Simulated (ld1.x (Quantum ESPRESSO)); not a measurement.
**Pseudopotential generation for promethium: PAW, PBE**

Aim: build the potential from the settings below, then test how well it stands in for the atom: other configurations, scattering, ghost states and the plane-wave cutoff that it needs.

Program: ld1.x (Quantum ESPRESSO) 7.5. Reference atom: PBE, scalar-relativistic, spherical and spin-unpolarised. All values are calculated.

### 1 The design

Typed settings, in words:

- element: promethium (Pm, Z = 61)
- type: PAW
- frozen core: [Kr] 4d10
- valence charge: 15
- reference configuration: 4f5 5s2 5p6 5d0 6s1 6p0 (charge +1)
- partial waves: 5s (bound): rcut 1.85, rcutus 2.25 bohr; 6s (bound): rcut 1.85, rcutus 2.25 bohr; 5p (bound): rcut 2.80, rcutus 3.60 bohr; 6p (bound, empty): rcut 2.80, rcutus 3.60 bohr; 5d (bound, empty): rcut 3.85, rcutus 4.10 bohr; 5d channel at 0.35 Ry: rcut 3.85, rcutus 4.10 bohr; 4f (bound): rcut 0.90, rcutus 0.95 bohr; 4f channel at 3.85 Ry: rcut 0.90, rcutus 0.95 bohr
- local potential: all-electron potential smoothed inside 1.40 bohr (lloc = -1)
- core correction: Bessel-smoothed model core inside 0.70 bohr
- augmentation charge: PSQ, inside the norm-conserving radii

An earlier all-electron run gives the scale for the radii.

All-electron outer shells of the reference configuration (PBE, scalar-relativistic, ld1.x):

```csv
shell,level (eV),outermost node (bohr),outermost maximum (bohr)
4p,-242.68,0.31,0.58
4d,-128.75,0.29,0.60
5s,-47.94,0.70,1.29
5p,-28.72,0.75,1.46
6s,-8.31,1.73,3.50
4f,-8.15,–,0.64
5d,-7.27,0.86,2.12
6p,-5.27,2.06,4.43
```

### 2 The generation run

The input, Pm.in:

```
 &input
   title='Pm', zed=61., rel=1, dft='PBE', iswitch=3,
   config='[Xe] 4f5 5d0 6s1 6p0',
   nld=4, rlderiv=4.45, eminld=-6.0, emaxld=5.0, deld=0.02
 /
 &inputp
   pseudotype=3, lpaw=.true., tm=.true., lloc=-1, rcloc=1.40,
   nlcc=.true., new_core_ps=.true., rcore=0.70,
   which_augfun='PSQ', rmatch_augfun_nc=.true.,
   file_pseudopw='Pm.UPF', file_wfcaegen='ae.wfc', file_wfcncgen='nc.wfc', file_beta='beta', file_chi='chi', file_wfcusgen='us.wfc'
 /
8
5S  1  0   2.00   0.00  1.85  2.25  0.0
6S  2  0   1.00   0.00  1.85  2.25  0.0
5P  2  1   6.00   0.00  2.80  3.60  0.0
6P  3  1   0.00   0.00  2.80  3.60  0.0
5D  3  2   0.00   0.00  3.85  4.10  0.0
5D  3  2   0.00   0.35  3.85  4.10  0.0
4F  4  3   5.00   0.00  0.90  0.95  0.0
4F  4  3   0.00   3.85  0.90  0.95  0.0
 &test
   configts(1)='4f5 5s2 5p6 5d0 6s1 6p0'
 /
```

Started as:

```bash
$ ld1.x < Pm.in > Pm.out
```

The output, Pm.out (without the banner and most projector matrices):

```text
     Program LD1 v.7.5
     --------------------------- All-electron run ----------------------------

     Pm
     scalar relativistic calculation

     atomic number is 61.00
     dft =PBE   lsd =0 sic =0 latt =0  beta=0.20 tr2=1.0E-14
     Exchange-correlation= PBE
                           (   1   4   3   4   0   0   0)
     mesh =1259 r(mesh) = 100.89962 a.u. xmin = -7.00 dx = 0.01250
     1 Ry =  13.60569312 eV, c = 137.03599908

     n l     nl                  e(Ry)          e(Ha)          e(eV)
     1 0     1S 1( 2.00)     -3309.6840     -1654.8420    -45030.5453
     2 0     2S 1( 2.00)      -538.4790      -269.2395     -7326.3800
     2 1     2P 1( 6.00)      -480.8968      -240.4484     -6542.9344
     3 0     3S 1( 2.00)      -117.7664       -58.8832     -1602.2938
     3 1     3P 1( 6.00)       -99.6886       -49.8443     -1356.3324
     4 0     4S 1( 2.00)       -23.7674       -11.8837      -323.3713
     4 1     4P 1( 6.00)       -17.8366        -8.9183      -242.6796
     3 2     3D 1(10.00)       -74.9233       -37.4616     -1019.3833
     5 0     5S 1( 2.00)        -3.5234        -1.7617       -47.9386
     5 1     5P 1( 6.00)        -2.1111        -1.0556       -28.7232
     4 2     4D 1(10.00)        -9.4629        -4.7314      -128.7487
     4 3     4F 1( 5.00)        -0.5992        -0.2996        -8.1520
     5 2     5D 1( 0.00)        -0.5340        -0.2670        -7.2648
     6 0     6S 1( 1.00)        -0.6108        -0.3054        -8.3102
     6 1     6P 1( 0.00)        -0.3876        -0.1938        -5.2742

     final scf error:  2.8E-15 reached in  27 iterations

     Etot =  -20040.707645 Ry,  -10020.353822 Ha, -272667.718180 eV

     Ekin =   21376.891598 Ry,   10688.445799 Ha,  290847.427004 eV
     Encl =  -48704.324645 Ry,  -24352.162323 Ha, -662656.094886 eV
     Eh   =    7743.713317 Ry,    3871.856658 Ha,  105358.587020 eV
     Exc  =    -456.987914 Ry,    -228.493957 Ha,   -6217.637318 eV

     normalization and overlap integrals

     s(1S/1S) =  1.000000  <r> =   0.0232  <r2> =    0.0007  r(max) =   0.0148
     s(2S/2S) =  1.000000  <r> =   0.0990  <r2> =    0.0116  r(max) =   0.0843
     s(2P/2P) =  1.000000  <r> =   0.0871  <r2> =    0.0093  r(max) =   0.0673
     s(3S/3S) =  1.000000  <r> =   0.2605  <r2> =    0.0775  r(max) =   0.2379
     s(3P/3P) =  1.000000  <r> =   0.2588  <r2> =    0.0776  r(max) =   0.2350
     s(4S/4S) =  1.000000  <r> =   0.5929  <r2> =    0.3966  r(max) =   0.5497
     s(4P/4P) =  1.000000  <r> =   0.6278  <r2> =    0.4482  r(max) =   0.5779
     s(3D/3D) =  1.000000  <r> =   0.2362  <r2> =    0.0657  r(max) =   0.1924
     s(5S/5S) =  1.000000  <r> =   1.4402  <r2> =    2.3333  r(max) =   1.2861
     s(5P/5P) =  1.000000  <r> =   1.6891  <r2> =    3.2414  r(max) =   1.4574
     s(4D/4D) =  1.000000  <r> =   0.6883  <r2> =    0.5499  r(max) =   0.6000
     s(4F/4F) =  1.000000  <r> =   1.0520  <r2> =    1.5346  r(max) =   0.6387
     s(5D/5D) =  1.000000  <r> =   2.8483  <r2> =    9.6940  r(max) =   2.1204
     s(6S/6S) =  1.000000  <r> =   3.9636  <r2> =   17.6479  r(max) =   3.4960
     s(6P/6P) =  1.000000  <r> =   5.0453  <r2> =   28.5926  r(max) =   4.4332

     ------------------------ End of All-electron run ------------------------

     --------------------- Generating PAW atomic setup --------------------

      Generating local potential from pseudized AE potential:
      Matching radius rcloc =   1.4000

      Local pseudo, rcloc= 1.404 Estimated cut-off energy=    12.41 Ry

      Computing core charge for nlcc:

       r > 0.71 : true rho core
      Core charge pseudized with two Bessel functions
      Integrated core pseudo-charge :  25.54
      Wfc-us  5S rcutus= 2.257  Estimated cut-off energy=    10.76 Ry
      Wfc-us  6S rcutus= 2.257  Estimated cut-off energy=    21.60 Ry
      Wfc-us  5P rcutus= 3.630  Estimated cut-off energy=     6.84 Ry
      Wfc-us  6P rcutus= 3.630  Estimated cut-off energy=     5.35 Ry
      Wfc-us  5D rcutus= 4.113  Estimated cut-off energy=     6.97 Ry
      Wfc-us  5D rcutus= 4.113  Estimated cut-off energy=     6.05 Ry
      Wfc-us  4F rcutus= 0.941  Estimated cut-off energy=   175.31 Ry
      Wfc-us  4F rcutus= 0.941  Estimated cut-off energy=   209.50 Ry

     Required augmentation: PSQ   radius:    4.100000
      Problem with multipole  6  2:  6  2 l3=  4     -0.0000142

     Q pseudized with Bessel functions
     Expected ecutrho=     737.7893 due to l1=  3   l2=  3

     Estimated PAW energy = -568.457191 Ryd

     The PAW screened D coefficients
    12.79802     6.43648     0.00000     0.00000     0.00000     0.00000
     0.00000     0.00000
     6.43648     3.17608     0.00000     0.00000     0.00000     0.00000
     0.00000     0.00000
     0.00000     0.00000    -1.26629    -0.34801     0.00000     0.00000
     0.00000     0.00000
     0.00000     0.00000    -0.34801     0.09553     0.00000     0.00000
     0.00000     0.00000
     0.00000     0.00000     0.00000     0.00000    -0.21472    -0.08728
     0.00000     0.00000
     0.00000     0.00000     0.00000     0.00000    -0.08728     0.08242
     0.00000     0.00000
     0.00000     0.00000     0.00000     0.00000     0.00000     0.00000
    -6.36338    -4.19061
     0.00000     0.00000     0.00000     0.00000     0.00000     0.00000
    -4.19061    -2.74944

     The PAW descreened D coefficients (US)
     1.81092     0.39808     0.00000     0.00000     0.00000     0.00000
     0.00000     0.00000
     0.39808    -0.65879     0.00000     0.00000     0.00000     0.00000
     0.00000     0.00000
     0.00000     0.00000     5.25563     1.98787     0.00000     0.00000
     0.00000     0.00000
     0.00000     0.00000     1.98787     0.84443     0.00000     0.00000
     0.00000     0.00000
     0.00000     0.00000     0.00000     0.00000     2.87863     1.85148
     0.00000     0.00000
     0.00000     0.00000     0.00000     0.00000     1.85148     2.08420
     0.00000     0.00000
     0.00000     0.00000     0.00000     0.00000     0.00000     0.00000
    -1.12527    -0.03532
     0.00000     0.00000     0.00000     0.00000     0.00000     0.00000
    -0.03532     0.80509

     ------------------- End of pseudopotential generation -------------------

     [... the all-electron block is printed once more ...]


     Computing logarithmic derivative in   4.46110

       Warning: n=3, l=1 expected 1 nodes, found 0
       Setting wfc to zero for this iteration
       (This warning will only be printed once per wavefunction)

     Computing logarithmic derivative in   4.46110
     Computing the partial wave expansion
     R is outside the sphere for l=    0 j= 0.00
     R is outside the sphere for l=    0 j= 0.00
     R is outside the sphere for l=    1 j= 0.00
     R is outside the sphere for l=    1 j= 0.00
     R is outside the sphere for l=    2 j= 0.00
     R is outside the sphere for l=    2 j= 0.00
     R is outside the sphere for l=    3 j= 0.00
     R is outside the sphere for l=    3 j= 0.00

     ---------------------- Testing the pseudopotential ----------------------

     Pm
     scalar relativistic calculation

     atomic number is 61.00   valence charge is 15.00
     dft = SLA  PW   PBX  PBC   lsd =0 sic =0 latt =0  beta=0.20 tr2=1.0E-14
     mesh =1259 r(mesh) = 100.89962 xmin = -7.00 dx = 0.01250

     n l     nl             e AE (Ry)        e PS (Ry)    De AE-PS (Ry)
     4 3     4F   1( 5.00)       -0.59916       -0.59911       -0.00006
     1 0     5S   1( 2.00)       -3.52342       -3.52342       -0.00000
     2 1     5P   1( 6.00)       -2.11112       -2.11111       -0.00000
     3 2     5D   1( 0.00)       -0.53395       -0.53395        0.00000
     2 0     6S   1( 1.00)       -0.61079       -0.61079       -0.00000
     3 1     6P   1( 0.00)       -0.38764       -0.13394       -0.25371  !

     eps = 4.4E-16  iter =  8

     Etot =  -20040.707645 Ry,  -10020.353822 Ha, -272667.718180 eV
     Etotps =  -568.457158 Ry,    -284.228579 Ha,   -7734.253651 eV

     Ekin =     265.588127 Ry,     132.794064 Ha,    3613.510556 eV
     Encl =    -494.189118 Ry,    -247.094559 Ha,   -6723.785488 eV
     Ehrt =     117.131987 Ry,      58.565994 Ha,    1593.661873 eV
     Ecxc =    -456.988155 Ry,    -228.494077 Ha,   -6217.640591 eV
     (Ecc =     -86.958420 Ry,     -43.479210 Ha,   -1183.129570 eV)

     ---------------------- End of pseudopotential test ----------------------
```

Run time: 3 s. Hardware: 1 thread of Neoverse-V1, shared host. This counts the later configuration tests of the new file too.

All-electron and pseudo partial waves u(r) = r·R(r), from the program's wave files:

| r (bohr) | 6s AE | 6s PS | 5d AE | 5d PS |
| --- | --- | --- | --- | --- |
| 0.205 | -0.1166 | -0.2255 | 0.1251 | 0.0009 |
| 0.410 | 0.1560 | -0.4078 | -0.2090 | 0.0067 |
| 0.615 | 0.0780 | -0.5154 | -0.2302 | 0.0218 |
| 0.820 | -0.1462 | -0.5357 | -0.0407 | 0.0489 |
| 1.025 | -0.2704 | -0.4766 | 0.1772 | 0.0892 |
| 1.230 | -0.2690 | -0.3603 | 0.3559 | 0.1416 |
| 1.435 | -0.1833 | -0.2142 | 0.4829 | 0.2033 |
| 1.640 | -0.0568 | -0.0622 | 0.5634 | 0.2701 |
| 1.845 | 0.0796 | 0.0806 | 0.6073 | 0.3368 |
| 2.050 | 0.2077 | 0.2082 | 0.6244 | 0.3981 |
| 2.255 | 0.3182 | 0.3182 | 0.6228 | 0.4494 |
| 2.460 | 0.4080 | 0.4080 | 0.6086 | 0.4869 |
| 2.665 | 0.4767 | 0.4767 | 0.5863 | 0.5090 |
| 2.870 | 0.5261 | 0.5261 | 0.5588 | 0.5154 |
| 3.075 | 0.5583 | 0.5583 | 0.5284 | 0.5077 |
| 3.280 | 0.5759 | 0.5759 | 0.4965 | 0.4889 |
| 3.485 | 0.5813 | 0.5813 | 0.4641 | 0.4624 |
| 3.690 | 0.5767 | 0.5767 | 0.4318 | 0.4319 |
| 3.895 | 0.5641 | 0.5641 | 0.4002 | 0.4003 |
| 4.100 | 0.5453 | 0.5453 | 0.3695 | 0.3695 |
| 4.305 | 0.5217 | 0.5217 | 0.3400 | 0.3400 |
| 4.510 | 0.4947 | 0.4947 | 0.3118 | 0.3118 |
| 4.715 | 0.4656 | 0.4656 | 0.2850 | 0.2850 |
| 4.920 | 0.4352 | 0.4352 | 0.2598 | 0.2598 |
| 5.125 | 0.4045 | 0.4045 | 0.2363 | 0.2363 |
| 5.330 | 0.3740 | 0.3740 | 0.2144 | 0.2144 |

(Continued in part 2 of 2.)
